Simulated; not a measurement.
**triplet InNH3Cl: levels of theory compared**

Aim: a comparison of 6 runs (U-r2SCAN/def2-SVPD, U-wB97M-V/def2-SVPD, UB2PLYP/def2-SVPD, UB3LYP/def2-SVPD, UPBE0/def2-SVPD, USVWN5/def2-SVPD) of triplet InNH3Cl. 

The calculation is run with an electronic-structure code.

22 further runs of the same task are left out: 22 set aside as unsound or not needed.

## Step 1: The system as given

The species is InNH3Cl (6 atoms), meant as a triplet with charge 0. SMILES of the parent species: `[NH2][InH][Cl]`. Geometry: relaxed at PBE0-D4/def2-TZVP. That shape belongs to the parent species and isn't relaxed for this state.

Bond lengths: N1–In2 1.995 Å, In2–Cl3 2.339 Å, N1–H4 1.007 Å, N1–H5 1.008 Å, In2–H6 1.693 Å. Angles: N1–In2–Cl3 109.2°, N1–In2–H6 131.5°, Cl3–In2–H6 119.1°, In2–N1–H4 121.6°, In2–N1–H5 118.5°, H4–N1–H5 111.0°.

## Step 2: A single-point energy at U-r2SCAN/def2-SVPD (core potential) (run 1)

File run.yaml:

```yaml
crystal:
  periodic: [false, false, false]
  atoms:
    - {symbol: "N", position_ang: [-1.020800, 0.188100, -0.504100]}
    - {symbol: In, position_ang: [0.792100, 0.148600, 0.327900]}
    - {symbol: Cl, position_ang: [0.990800, -1.771000, 1.649200]}
    - {symbol: H, position_ang: [-1.219400, 0.761400, -1.308200]}
    - {symbol: H, position_ang: [-1.558200, -0.664500, -0.526800]}
    - {symbol: H, position_ang: [2.057500, 1.273400, 0.315800]}
basis:
  gaussian:
    orbitals: def2-SVPD
magnetization:
  spin_polarized: true
  initial_magnetization: 2
hamiltonian:
  xc: r2scan
accuracy: high
output: {orbitals: {seedname: orbitals}}
```

Command:

```console
$ dft run run.yaml --threads 1 --pin off --max-ram 3480MiB --events-out events.jsonl --progress --plain --runs-dir runs
```

Output:

```text
Warning: RAYON_NUM_THREADS=1 ignored (pool sized by the plan → 1); use --threads N
Functional definition: r2SCAN
  name "r2SCAN"
  parameter k0 = 0.174
  parameter k1 = 0.065
  parameter a1 = 4.9479
  exchange = r2scan_x(k0 = k0, k1 = k1, a1 = a1)
  correlation = r2scan_c
2197 factors; integrals over basis functions are off by at most 3.8e-9 eV
mean field evaluation 1: about -19216.4340 eV, gradient 4.6e1 eV
mean field evaluation 2: about -19147.5868 eV, gradient 9.9e1 eV
mean field evaluation 4: about -19221.6388 eV, gradient 2.7e1 eV
mean field evaluation 8: about -19227.5774 eV, gradient 2.6e0 eV
mean field evaluation 16: about -19227.6316 eV, gradient 4.4e-2 eV
mean field evaluation 32: about -19227.6316 eV, gradient 6.5e-6 eV
mean field evaluation 64: about -19226.2523 eV, gradient 4.3e0 eV
mean field -19227.63164474 eV, -706.6024299874 hartree, gradient 2.7e-8 eV, S^2 2.007354; 8 other end points of the search recorded, 0 dependent functions left out
reference -19227.63165954 eV, -706.6024305313 hartree; 25, 23 occupied and 78, 80 virtual orbitals, 2197 factors
Total energy: -19227.63165954 eV, -706.6024305313 hartree
```

It took 54 s on 1 thread of Intel Xeon Platinum 8259CL at 2.50GHz (Skylake/Cascade Lake), shared host; peak memory 0.57 GiB.

## Step 3: The energy at U-wB97M-V/def2-SVPD (core potential) (run 2)

File molecule.yaml:

```yaml
crystal:
  periodic: [false, false, false]
  atoms:
    - symbol: N
      position_ang: [-1.020800, 0.188100, -0.504100]
    - symbol: In
      position_ang: [0.792100, 0.148600, 0.327900]
    - symbol: Cl
      position_ang: [0.990800, -1.771000, 1.649200]
    - symbol: H
      position_ang: [-1.219400, 0.761400, -1.308200]
    - symbol: H
      position_ang: [-1.558200, -0.664500, -0.526800]
    - symbol: H
      position_ang: [2.057500, 1.273400, 0.315800]
basis:
  gaussian:
    orbitals: def2-SVPD
output: {orbitals: {seedname: orbitals}}
accuracy: high
magnetization:
  spin_polarized: true
  initial_magnetization: 2
hamiltonian:
  xc: {name: wB97M-V}
```

Command:

```console
$ dft run molecule.yaml --threads 1 --pin off --max-ram 3480MiB --events-out events.jsonl --progress --plain --runs-dir runs
```

Output, shortened:

```text
Warning: RAYON_NUM_THREADS=1 ignored (pool sized by the plan → 1); use --threads N
Functional definition: wB97M-V
  name "wB97M-V"
[...]
  gx(w, u) = 1 - cx + cx01*u + cx10*w
  gss(w, u) = css00 + css04*u^4 + css10*w + css20*w^2 + css43*w^4*u^3
  gos(w, u) = cos00 + cos10*w + (cos20 + cos21*u)*w^2 + (cos60 + cos61*u)*w^6
[...]
      + integral(e_c_pw_mod_opposite_spin*gos(b97_w_opposite, b97_u_opposite)) + vv10(b, c)
2197 factors; integrals over basis functions are off by at most 3.8e-9 eV
544 factors; integrals over basis functions are off by at most 1.4e-9 eV
[...]
mean field -19224.29876704 eV, -706.4799489908 hartree, gradient 5.8e-8 eV, S^2 2.004713; 2 other end points of the search recorded, 0 dependent functions left out
reference -19224.29877163 eV, -706.4799491597 hartree; 25, 23 occupied and 78, 80 virtual orbitals, 2197 factors
Total energy: -19224.29877163 eV, -706.4799491597 hartree
```

Wall time 4.1 min (1 thread of Intel Xeon Platinum 8259CL at 2.50GHz (Skylake/Cascade Lake), shared host); peak memory 1.3 GiB.

## Step 4: The energy at UB2PLYP/def2-SVPD (core potential) (run 3)

File input.yaml:

```yaml
crystal:
  periodic: [false, false, false]
  atoms:
    - {symbol: N, position_ang: [-1.020800, 0.188100, -0.504100]}
    - {symbol: In, position_ang: [0.792100, 0.148600, 0.327900]}
    - {symbol: Cl, position_ang: [0.990800, -1.771000, 1.649200]}
    - {symbol: H, position_ang: [-1.219400, 0.761400, -1.308200]}
    - {symbol: H, position_ang: [-1.558200, -0.664500, -0.526800]}
    - {symbol: H, position_ang: [2.057500, 1.273400, 0.315800]}
basis:
  gaussian:
    orbitals: def2-SVPD
accuracy: high
output: {orbitals: {seedname: orbitals}}
magnetization:
  spin_polarized: true
  initial_magnetization: 2
hamiltonian:
  xc: {name: B2PLYP}
correlation:
  frozen_orbitals: {Cl: 5, H: 0, In: 4, "N": 1}
```

Command:

```console
$ dft run input.yaml --threads 1 --pin off --max-ram 3480MiB --events-out events.jsonl --progress --plain --runs-dir runs
```

Output, shortened:

```text
Warning: RAYON_NUM_THREADS=1 ignored (pool sized by the plan → 1); use --threads N
Functional definition: B2PLYP
  name "B2PLYP"
[...]
2197 factors; integrals over basis functions are off by at most 3.8e-9 eV
[...]
mean field -19210.71086486 eV, -705.9806027962 hartree, gradient 6.6e-8 eV, S^2 2.007189; 4 other end points of the search recorded, 0 dependent functions left out
10 core orbitals not correlated: weight in the atoms' cores, before any rotation towards them, 1.000 or more for the frozen orbitals, at most 0.000 for the correlated occupied ones
reference -19210.71088942 eV, -705.9806036986 hartree; 15, 13 occupied and 78, 80 virtual orbitals, 2197 factors
second order -13.00049464 eV of doubles, -0.00000000 eV of singles
Total energy: -19214.22102297 eV, -706.1095987274 hartree
```

It took 34 s on 1 thread of Intel Xeon Platinum 8259CL at 2.50GHz (Skylake/Cascade Lake), shared host; peak memory 0.64 GiB.

Runs 4 to 5 aren't shown in full; the table further down has their settings and results.

## Step 5: A single-point energy at USVWN5/def2-SVPD (core potential) (run 6)

File job.yaml:

```yaml
crystal:
  periodic: [false, false, false]
  atoms:
    - {symbol: "N", position_ang: [-1.020800, 0.188100, -0.504100]}
    - {symbol: In, position_ang: [0.792100, 0.148600, 0.327900]}
    - {symbol: Cl, position_ang: [0.990800, -1.771000, 1.649200]}
    - {symbol: H, position_ang: [-1.219400, 0.761400, -1.308200]}
    - {symbol: H, position_ang: [-1.558200, -0.664500, -0.526800]}
    - {symbol: H, position_ang: [2.057500, 1.273400, 0.315800]}
basis:
  gaussian:
    orbitals: def2-SVPD
magnetization:
  spin_polarized: true
  initial_magnetization: 2
hamiltonian:
  xc: {name: SVWN5}
accuracy: high
output: {orbitals: {seedname: orbitals}}
```

Command:

```console
$ dft run job.yaml --threads 1 --pin off --max-ram 3480MiB --events-out events.jsonl --progress --plain --runs-dir runs
```

Output:

```text
Warning: RAYON_NUM_THREADS=1 ignored (pool sized by the plan → 1); use --threads N
Functional definition: SVWN5
  name "SVWN5"
  exchange = slater_x
  correlation = vwn5_c
2197 factors; integrals over basis functions are off by at most 3.8e-9 eV
mean field evaluation 1: about -19152.8394 eV, gradient 5.1e1 eV
mean field evaluation 2: about -19065.5971 eV, gradient 1.1e2 eV
mean field evaluation 4: about -19157.6953 eV, gradient 3.1e1 eV
mean field evaluation 8: about -19164.9992 eV, gradient 9.4e0 eV
mean field evaluation 16: about -19165.7180 eV, gradient 1.3e-1 eV
mean field evaluation 32: about -19165.7182 eV, gradient 1.4e-7 eV
mean field evaluation 64: about -19164.7108 eV, gradient 9.2e0 eV
mean field evaluation 96: about -19165.5617 eV, gradient 4.3e0 eV
mean field -19165.71823135 eV, -704.3271540117 hartree, gradient 1.5e-8 eV, S^2 2.003132; 10 other end points of the search recorded, 0 dependent functions left out
reference -19165.71823596 eV, -704.3271541811 hartree; 25, 23 occupied and 78, 80 virtual orbitals, 2197 factors
Total energy: -19165.71823596 eV, -704.3271541811 hartree
```

It took 20 s on 1 thread of Intel Xeon Platinum 8259CL at 2.50GHz (Skylake/Cascade Lake), shared host; peak memory 0.37 GiB.

## Step 6: Overview of the runs

| run | level | frozen core orbitals | energy (Eh) | HOMO energy (eV) | ⟨S²⟩ | wall time |
| --- | --- | --- | --- | --- | --- | --- |
| 1 | U-r2SCAN/def2-SVPD (core potential) | – | -706.602431 | -2.57 | 2.007 | 54 s |
| 2 | U-wB97M-V/def2-SVPD (core potential) | – | -706.479949 | -4.87 | 2.005 | 4.1 min |
| 3 | UB2PLYP/def2-SVPD (core potential) | 10 | -706.109599 | -3.80 | 2.007 | 34 s |
| 4 | UB3LYP/def2-SVPD (core potential) | – | -706.670733 | -3.09 | 2.006 | 41 s |
| 5 | UPBE0/def2-SVPD (core potential) | – | -706.371400 | -3.23 | 2.006 | 46 s |
| 6 | USVWN5/def2-SVPD (core potential) | – | -704.327154 | -2.51 | 2.003 | 20 s |

## Step 7: Results

```
                                 quantity          value
                      run 6: total energy  -704.32715 Eh
run 6: HOMO energy (highest over α and β)       -2.51 eV
                              run 6: ⟨S²⟩          2.003
```

In words: Totals of different functionals can't be ranked against each other. All runs together took 7.4 min, the longest 4.1 min.
